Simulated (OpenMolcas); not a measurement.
**C9H10N2 (DMABN), step by step**

Wanted: the energy (singlet C9H10N2, HF/ANO-S-VDZ), then a single-point energy (singlet C9H10N2, CASSCF(6,6)/ANO-S-VDZ), then the energy (singlet C9H10N2, CASPT2(6,6)/ANO-S-VDZ), then a single-point energy (doublet [C9H10N2]+, CASPT2(5,6)/ANO-S-VDZ) of C9H10N2. 

The results are computed with OpenMolcas 26.06.

### Step 1. The molecule

C9H10N2 has 21 atoms, charge 0, and is taken as a singlet. SMILES: `CN(C)c1ccc(C#N)cc1`. The coordinates come from a GFN2-xTB relaxation. This is one conformer, not always the lowest.

Some bond lengths: C1–N2 1.442 Å, N2–C3 1.442 Å, N2–C4 1.365 Å, C4–C5 1.407 Å, C5–C6 1.375 Å, C6–C7 1.397 Å, C7–C8 1.407 Å, C8–N9 1.148 Å, C7–C10 1.397 Å, C4–C11 1.406 Å, C10–C11 1.375 Å, C1–H12 1.092 Å, C1–H13 1.096 Å, C1–H14 1.088 Å, C3–H15 1.092 Å, C3–H16 1.088 Å. Some angles: C1–N2–C3 118.0°, C1–N2–C4 121.0°, C3–N2–C4 121.0°, N2–C4–C5 121.2°, N2–C4–C11 121.2°, C5–C4–C11 117.5°, C4–C5–C6 121.2°, C5–C6–C7 120.6°, C6–C7–C8 120.5°, C6–C7–C10 118.8°.

### Step 2. The energy at HF/ANO-S-VDZ (RICD fitting) (run 1)

step1.input reads:

```
&GATEWAY
  COORD
  21
  bohr
  C      2.19253584    -4.40829641    -0.58984022
  N      0.01247219    -2.96412991     0.17759646
  C     -2.15521375    -4.32289969     1.11525967
  C      0.00498888    -0.38998278     0.02724985
  C     -1.91846886     1.05140582     1.16208708
  C     -1.93301975     3.64363763     0.99766201
  C     -0.02322473     4.91927836    -0.30400024
  C     -0.04246215     7.57317193    -0.46927569
  N     -0.05903504     9.73998860    -0.58863079
  C      1.90406915     3.51281189    -1.43275255
  C      1.91852555     0.92012655    -1.27084082
  H      3.92305254    -3.55345990     0.13874369
  H      2.33783688    -4.54938336    -2.65098340
  H      2.05473701    -6.30869949     0.18216960
  H     -3.89502790    -3.54399237     0.32679034
  H     -2.02680686    -6.29118173     0.53416888
  H     -2.27368068    -4.25770414     3.18260115
  H     -3.40385028     0.13742088     2.21387085
  H     -3.42522309     4.71390292     1.89006628
  H      3.38843012     4.47933122    -2.44855593
  H      3.41934604    -0.10134601    -2.19338622
  BASIS=ANO-S-VDZ
  GROUP=NoSym
  RICD

&SEWARD

&SCF
  PRORBITALS=1 1
```

Run with:

```bash
export MOLCAS_MEM=1860
pymolcas step1.input > step1.log
```

Standard output:

```text
--- Start Module: gateway ---
[...]
--- Stop Module: gateway /rc=_RC_ALL_IS_WELL_ ---
--- Start Module: seward ---
[...]
      Basis functions          119
--- Stop Module: seward /rc=_RC_ALL_IS_WELL_ ---
[...]
--- Start Module: scf ---
[...]
       Convergence after  14 Iterations
[...]
::    Total SCF energy                               -455.3577948523
[...]
      Total spin, S                                     0.0000000000
[...]
      Total electronic charge=   78.000000
      Total            charge=   -0.000000
[...]
      Dipole Moment (debye):
      Origin of the operator (angstrom)=   -0.0043    0.8167   -0.0498
                   X=  4.3846E-02               Y= -7.4496E+00               Z=  4.4893E-01           Total=  7.4633E+00
      Quadrupole Moment (debye*angstrom):
[...]
--- Stop Module: scf /rc=_RC_ALL_IS_WELL_ ---
[...]
```

It took 19 s on 1 thread of Intel Xeon at 2.50GHz (Skylake/Cascade Lake), shared host; peak memory 0.082 GiB.

### Step 3. A single-point energy at CASSCF(6,6)/ANO-S-VDZ (RICD fitting) (run 2)

step2.input reads:

```
* C9H10N2 CASSCF
>>> EXPORT MOLCAS_PRINT=2

&gateway
  coord
  21
  bohr
  C      2.19253584    -4.40829641    -0.58984022
  N      0.01247219    -2.96412991     0.17759646
  C     -2.15521375    -4.32289969     1.11525967
  C      0.00498888    -0.38998278     0.02724985
  C     -1.91846886     1.05140582     1.16208708
  C     -1.93301975     3.64363763     0.99766201
  C     -0.02322473     4.91927836    -0.30400024
  C     -0.04246215     7.57317193    -0.46927569
  N     -0.05903504     9.73998860    -0.58863079
  C      1.90406915     3.51281189    -1.43275255
  C      1.91852555     0.92012655    -1.27084082
  H      3.92305254    -3.55345990     0.13874369
  H      2.33783688    -4.54938336    -2.65098340
  H      2.05473701    -6.30869949     0.18216960
  H     -3.89502790    -3.54399237     0.32679034
  H     -2.02680686    -6.29118173     0.53416888
  H     -2.27368068    -4.25770414     3.18260115
  H     -3.40385028     0.13742088     2.21387085
  H     -3.42522309     4.71390292     1.89006628
  H      3.38843012     4.47933122    -2.44855593
  H      3.41934604    -0.10134601    -2.19338622
  basis
  ANO-S-VDZ
  group
  NoSym
  ricd

&seward

&rasscf
  fileorb
  $CurrDir/step1.ScfOrb
  spin
  1
  nactel
  6 0 0
  inactive
  36
  ras2
  6
  orblisting
  Nothing
  orbappear
  Compact
```

Run with:

```bash
export MOLCAS_MEM=1860
pymolcas step2.input > step2.log
```

Standard output:

```text
--- Start Module: gateway ---
[...]
--- Stop Module: gateway /rc=_RC_ALL_IS_WELL_ ---
--- Start Module: seward ---
[...]
      Basis functions          119
--- Stop Module: seward /rc=_RC_ALL_IS_WELL_ ---
[...]
--- Start Module: rasscf ---
[...]
      Number of active orbitals                  6
[...]
      Spin quantum number                      0.0
[...]
      Active orbitals                            6
[...]
      Number of CSFs                           175
[...]
      Number of root(s) required                 1
[...]
      Convergence after 15 iterations
[...]
      printout of CI-coefficients larger than  0.05 for root  1
      energy=    -455.427491
      conf/sym  111111     Coeff  Weight
             1  222000  -0.94351 0.89021
            11  220200   0.14192 0.02014
            20  2udu0d  -0.10798 0.01166
            24  u2dud0  -0.10069 0.01014
            34  202002   0.14450 0.02088
            39  ud20ud   0.11536 0.01331
[...]
      Natural orbitals and occupation numbers for root  1
      sym 1:   1.960062   1.904074   1.908957   0.091146   0.037503   0.098258
      ************************************************************************************************************************
      *                                                    Final results                                                     *
[...]
::    RASSCF root number  1 Total energy:   -455.42749123
[...]
      Total electronic charge=   78.000000
      Total            charge=   -0.000000
[...]
      Dipole Moment (debye):
      Origin of the operator (angstrom)=   -0.0043    0.8167   -0.0498
                   X=  4.0079E-02               Y= -6.7069E+00               Z=  4.0381E-01           Total=  6.7191E+00
      Quadrupole Moment (debye*angstrom):
[...]
--- Stop Module: rasscf /rc=_RC_ALL_IS_WELL_ ---
[...]
```

It took 26 s on 1 thread of Intel Xeon at 2.50GHz (Skylake/Cascade Lake), shared host; peak memory 0.082 GiB.

Run 3 isn't shown in full; the table further down has it.

### Step 4. The doublet cation: a single-point energy at CASPT2(5,6)/ANO-S-VDZ (RICD fitting, ipea shift 0.25 Eh, pt2 variant SS) (run 4)

step4.input reads:

```
* C9H10N2 CASPT2

&GATEWAY
 Coord
 21
 angstrom
 C        1.160240      -2.332770      -0.312130
 N        0.006600      -1.568550       0.093980
 C       -1.140490      -2.287580       0.590170
 C        0.002640      -0.206370       0.014420
 C       -1.015210       0.556380       0.614950
 C       -1.022910       1.928130       0.527940
 C       -0.012290       2.603170      -0.160870
 C       -0.022470       4.007550      -0.248330
 N       -0.031240       5.154180      -0.311490
 C        1.007590       1.858900      -0.758180
 C        1.015240       0.486910      -0.672500
 H        2.075990      -1.880410       0.073420
 H        1.237130      -2.407430      -1.402840
 H        1.087320      -3.338420       0.096400
 H       -2.061160      -1.875400       0.172930
 H       -1.072540      -3.329150       0.282670
 H       -1.203180      -2.253080       1.684160
 H       -1.801240       0.072720       1.171530
 H       -1.812550       2.494490       1.000180
 H        1.793080       2.370360      -1.295720
 H        1.809440      -0.053630      -1.160690
 Basis = ANO-S-VDZ
 Group = NoSym
 RICD

&SEWARD

&RASSCF
 FileOrb = $CurrDir/step2.RasOrb
 Spin = 2
 Nactel = 5 0 0
 Inactive = 36
 Ras2 = 6
 OrbListing = Nothing
 OrbAppear = Compact

&CASPT2
 Imaginary = 0.2
```

Run with:

```bash
export MOLCAS_MEM=1860
pymolcas step4.input > step4.log
```

Standard output:

```text
--- Start Module: gateway ---
[...]
--- Stop Module: gateway /rc=_RC_ALL_IS_WELL_ ---
[...]
      Basis functions          119
[...]
--- Start Module: rasscf ---
[...]
      Number of active orbitals                  6
[...]
      Spin quantum number                      0.5
[...]
      Active orbitals                            6
[...]
      Number of CSFs                           210
[...]
      Number of root(s) required                 1
[...]
      Convergence after 23 iterations
[...]
      printout of CI-coefficients larger than  0.05 for root  1
      energy=    -455.148045
      conf/sym  111111     Coeff  Weight
             1  22u000   0.94878 0.90019
             9  2ud00u  -0.08960 0.00803
            10  u2du00  -0.12705 0.01614
            14  2020u0  -0.05038 0.00254
            24  2uu00d  -0.05073 0.00257
            25  u2ud00  -0.07442 0.00554
[...]
      Natural orbitals and occupation numbers for root  1
      sym 1:   1.925448   1.912518   1.000308   0.068043   0.015354   0.078328
      ************************************************************************************************************************
      *                                                    Final results                                                     *
[...]
::    RASSCF root number  1 Total energy:   -455.14804546
[...]
      Total electronic charge=   77.000000
      Total            charge=    1.000000
[...]
      Dipole Moment (debye):
      Origin of the operator (angstrom)=   -0.0043    0.8167   -0.0498
                   X=  6.1399E-02               Y= -1.0176E+01               Z=  6.1813E-01           Total=  1.0195E+01
      Center of Charge (angstrom)
[...]
      E2 (Variational):          -0.8861069059
      Total energy:            -456.0341523611
[...]
      Reference weight:           0.73230
[...]
::    CASPT2 Root  1     Total energy:   -456.03415236
[...]
```

Run time: 50 s. Hardware: 1 thread of Intel Xeon at 2.50GHz (Skylake/Cascade Lake), shared host; peak memory 0.087 GiB.

### Step 5. All runs side by side

```
run                                                                     level      active rule  inactive  partner  energy (Eh)  dipole moment (D) of the reference  wall time
  1                                               HF/ANO-S-VDZ (RICD fitting)                –         –     base  -455.357795                                7.46       19 s
  2                                      CASSCF(6,6)/ANO-S-VDZ (RICD fitting)  frontier window        36     base  -455.427491                                6.72       26 s
  3  CASPT2(6,6)/ANO-S-VDZ (RICD fitting, ipea shift 0.25 Eh, pt2 variant SS)  frontier window        36     base  -456.295773                                6.72       30 s
  4  CASPT2(5,6)/ANO-S-VDZ (RICD fitting, ipea shift 0.25 Eh, pt2 variant SS)  frontier window        36   cation  -456.034152                                   –       50 s
```

### Step 6. Summary of results

| quantity | value |
| --- | --- |
| doublet cation: total energy | -456.03415 Eh |
| vertical ionisation energy (to the doublet cation) | 7.119 eV |

**Reading.** Removing an electron at fixed nuclei costs 7.12 eV (687 kJ/mol). Below the HF energy at the same shape and in the same basis (ANO-S-VDZ): CASSCF(6,6) -69.7 mEh; CASPT2(6,6) -938.0 mEh. Active-space methods hold only the correlation inside their space unless a perturbation or CI step follows. All runs together took 2.1 min, the longest 50 s.
